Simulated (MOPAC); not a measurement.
**AM1 run of Si2NH7O2 (SMILES O[SiH2]N[SiH2]O)**

What is the vertical ionisation energy of Si2NH7O2 at AM1? 

The results are computed with MOPAC 23.2.5.

9 further runs of the same task are left out: 9 set aside as unsound or not needed.

## 1. The molecule

Si2NH7O2 has 12 atoms, charge 0, and is taken as a singlet. SMILES: `O[SiH2]N[SiH2]O`. The shape was relaxed beforehand at AM1. This is a higher conformer, about 10 kJ/mol above the lowest found by a separate search.

Bond lengths: O1–Si2 1.771 Å, Si2–N3 1.711 Å, N3–Si4 1.711 Å, Si4–O5 1.771 Å, O1–H6 0.948 Å, Si2–H7 1.458 Å, Si2–H8 1.460 Å, N3–H9 0.992 Å, Si4–H10 1.460 Å, Si4–H11 1.458 Å, O5–H12 0.948 Å. Some angles: O1–Si2–N3 109.8°, Si2–N3–Si4 135.0°, N3–Si4–O5 109.8°, O1–Si2–H7 103.2°, O1–Si2–H8 109.5°, N3–Si2–H7 112.8°, N3–Si2–H8 111.3°, Si2–O1–H6 114.9°, Si2–N3–H9 112.4°, Si4–N3–H9 112.4°.

## 2. Vibrational wavenumbers at AM1

The input, h7no2si2.mop:

```
AM1 FORCE THERMO THREADS=1 AUX(PRECISION=6)
H7NO2Si2

O -2.363182 1 -0.922483 1 0.030079 1
Si -0.690408 1 -1.503187 1 0.051847 1
N 0.342243 1 -0.319607 1 -0.625978 1
Si 1.382135 1 0.883470 1 0.005185 1
O 0.584293 1 2.462699 1 -0.066424 1
H -2.522991 1 -0.148293 1 0.552936 1
H -0.751600 1 -2.722975 1 -0.745354 1
H -0.303619 1 -1.820984 1 1.423529 1
H 0.282119 1 -0.286419 1 -1.615983 1
H 1.755942 1 0.588669 1 1.385593 1
H 2.579110 1 1.079991 1 -0.804654 1
H -0.219589 1 2.525951 1 0.431637 1
```

On the command line:

```bash
$ mopac h7no2si2.mop
```

h7no2si2.out (excerpt; [...] marks lines left out):

```text
MOPAC v23.2.5
AM1 CALCULATION RESULTS
[...]
           Empirical Formula: H7 N O2 Si2  =    12 atoms
      MOLECULAR POINT GROUP   :   Cs
[...]
 DIPOLE           X         Y         Z       TOTAL
 POINT-CHG.     1.963    -1.077     0.411     2.276
 HYBRID        -0.790     0.296     0.088     0.848
 SUM            1.173    -0.781     0.499     1.495
          GRADIENT NORM =   0.08992
[...]
         ENERGY IS NOT MEANINGFULL. ZERO POINT ENERGY PRINTED
[...]
 FREQUENCY           -12.60         Si 4 -- O  5         +21.4% (-99.9%)      0.0%
[...]
 FREQUENCY            55.34         Si 4 -- O  5         +36.9% (748.5%)      0.0%
[...]
 FREQUENCY          2250.97         Si 2 -- H  7         +52.0% ( 72.3%)    100.0%
[...]
 FREQUENCY          3480.14         N  3 -- H  9         +99.0% (100.0%)    100.0%
[...]
 FREQUENCY          3609.93         O  5 -- H 12         +50.9% ( 71.5%)     99.7%
[...]
 FREQUENCY          3611.74         O  1 -- H  6         +50.8% ( 71.4%)     99.9%
[...]
   TEMP. (K)   PARTITION FUNCTION   H.O.F.    ENTHALPY  HEAT CAPACITY ENTROPY
                                   KCAL/MOL   CAL/MOLE    CAL/K/MOL  CAL/K/MOL
 298.00  VIB.     0.1125D+04                  3679.3834    23.5626    26.3072
         ROT.     0.2573D+06                   888.2803     2.9808    27.7371
         INT.     0.2893D+09                  4567.6637    26.5434    54.0444
         TRA.     0.1104D+28                  1480.4672     4.9680    39.9790
         TOT.                     -175.993    6048.1309    31.5114    94.0234
 200.00  VIB.     0.1405D+03                  1725.4316    16.1909    18.4544
         ROT.     0.1415D+06                   596.1613     2.9808    26.5485
[...]
           FORCE CONSTANT IN CARTESIAN COORDINATES (Millidynes/A)
    ATOM   CHEMICAL       X               Y               Z
   NUMBER   SYMBOL  FORCE CONSTANT  FORCE CONSTANT  FORCE CONSTANT
      1       O        5.716879        1.545816        5.125553
      2      Si        5.865628        5.912619        4.790542
      3       N        2.696856        7.796466        8.219420
      4      Si        5.485792        5.613061        5.469935
      5       O        6.805286        3.635127        1.947836
      6       H        1.935458        1.235643        4.714937
      7       H        0.431179        0.961506        2.105515
      8       H        0.572897        1.006175        1.908088
      9       H        0.347220        1.965939        5.612865
     10       H        0.567595        0.919119        2.000446
[...]
 * JOB ENDED NORMALLY *
[...]
```

Run time: 0.14 s. Hardware: 1 thread of Arm Neoverse N1, shared host.

## 3. The doublet cation: the energy at AM1

The input, job.mop:

```
AM1 DISP UHF CHARGE=1 1SCF THREADS=1 AUX(PRECISION=6)
H7NO2Si2, AM1

O     -2.363182 1    -0.922483 1     0.030079 1
Si    -0.690408 1    -1.503187 1     0.051847 1
N      0.342243 1    -0.319607 1    -0.625978 1
Si     1.382135 1     0.883470 1     0.005185 1
O      0.584293 1     2.462699 1    -0.066424 1
H     -2.522991 1    -0.148293 1     0.552936 1
H     -0.751600 1    -2.722975 1    -0.745354 1
H     -0.303619 1    -1.820984 1     1.423529 1
H      0.282119 1    -0.286419 1    -1.615983 1
H      1.755942 1     0.588669 1     1.385593 1
H      2.579110 1     1.079991 1    -0.804654 1
H     -0.219589 1     2.525951 1     0.431637 1
```

On the command line:

```bash
$ mopac job.mop
```

job.out (excerpt; [...] marks lines left out):

```text
MOPAC v23.2.5
AM1 CALCULATION RESULTS
[...]
           Empirical Formula: H7 N O2 Si2  =    12 atoms
      MOLECULAR POINT GROUP   :   Cs
[...]
     SCF FIELD WAS ACHIEVED
[...]
                              SUM =         53.95183 KCAL/MOL = FINAL HEAT OF FORMATION
          TOTAL ENERGY            =      -1105.32724 EV
          ELECTRONIC ENERGY       =      -3344.14779 EV
          CORE-CORE REPULSION     =       2238.82055 EV
          COSMO AREA              =        145.34 SQUARE ANGSTROMS
          COSMO VOLUME            =        141.59 CUBIC ANGSTROMS
          IONIZATION POTENTIAL    =         16.386685 EV
          ALPHA SOMO LUMO (EV)    =        -16.506 -5.622
          BETA  SOMO LUMO (EV)    =        -16.387 -9.105
          NO. OF ALPHA ELECTRONS  =         16
          NO. OF BETA  ELECTRONS  =         15
          MOLECULAR WEIGHT        =        109.2318         POINT GROUP:  Cs
[...]
              NET ATOMIC CHARGES AND DIPOLE CONTRIBUTIONS
  ATOM NO.   TYPE          CHARGE      No. of ELECS.   s-Pop       p-Pop
    1          O          -0.504083        6.5041     1.86096     4.64312
    2         Si           1.123067        2.8769     0.83379     2.04314
    3          N          -0.462468        5.4625     1.61422     3.84825
    4         Si           1.123462        2.8765     0.83414     2.04240
    5          O          -0.504363        6.5044     1.86086     4.64351
    6          H           0.244479        0.7555     0.75552
    7          H          -0.101730        1.1017     1.10173
    8          H          -0.159254        1.1593     1.15925
    9          H           0.257384        0.7426     0.74262
   10          H          -0.160327        1.1603     1.16033
   11          H          -0.100361        1.1004     1.10036
   12          H           0.244195        0.7558     0.75580
 DIPOLE           X         Y         Z       TOTAL
 POINT-CHG.     2.563    -2.266    -0.147     3.424
 HYBRID        -0.722     0.610    -0.303     0.993
 SUM            1.841    -1.656    -0.450     2.517
[...]
                    (S**2)  =    0.768718
[...]
 * JOB ENDED NORMALLY *
[...]
```

Run time: 0.06 s. Hardware: 1 thread of Arm Neoverse N1, shared host.

## 4. What came out

Level: AM1.

```
                                          quantity                 value
                     run 2, AM1: heat of formation       -176.0 kcal/mol
            run 2, AM1: lowest harmonic wavenumber  13i cm⁻¹ (imaginary)
           run 2, AM1: highest harmonic wavenumber             3612 cm⁻¹
                      doublet cation: total energy          -40.62003 Eh
        doublet cation: HOMO energy (over α and β)             -16.39 eV
        doublet cation: LUMO energy (over α and β)              -9.11 eV
                 doublet cation: heat of formation         54.0 kcal/mol
                              doublet cation: ⟨S²⟩                 0.769
vertical ionisation energy (to the doublet cation)              9.971 eV
```

The vertical ionisation energy comes to 9.97 eV (230 kcal/mol). 1 mode is imaginary (lowest 13i cm⁻¹); so small a value may be numerical noise or a very soft motion.
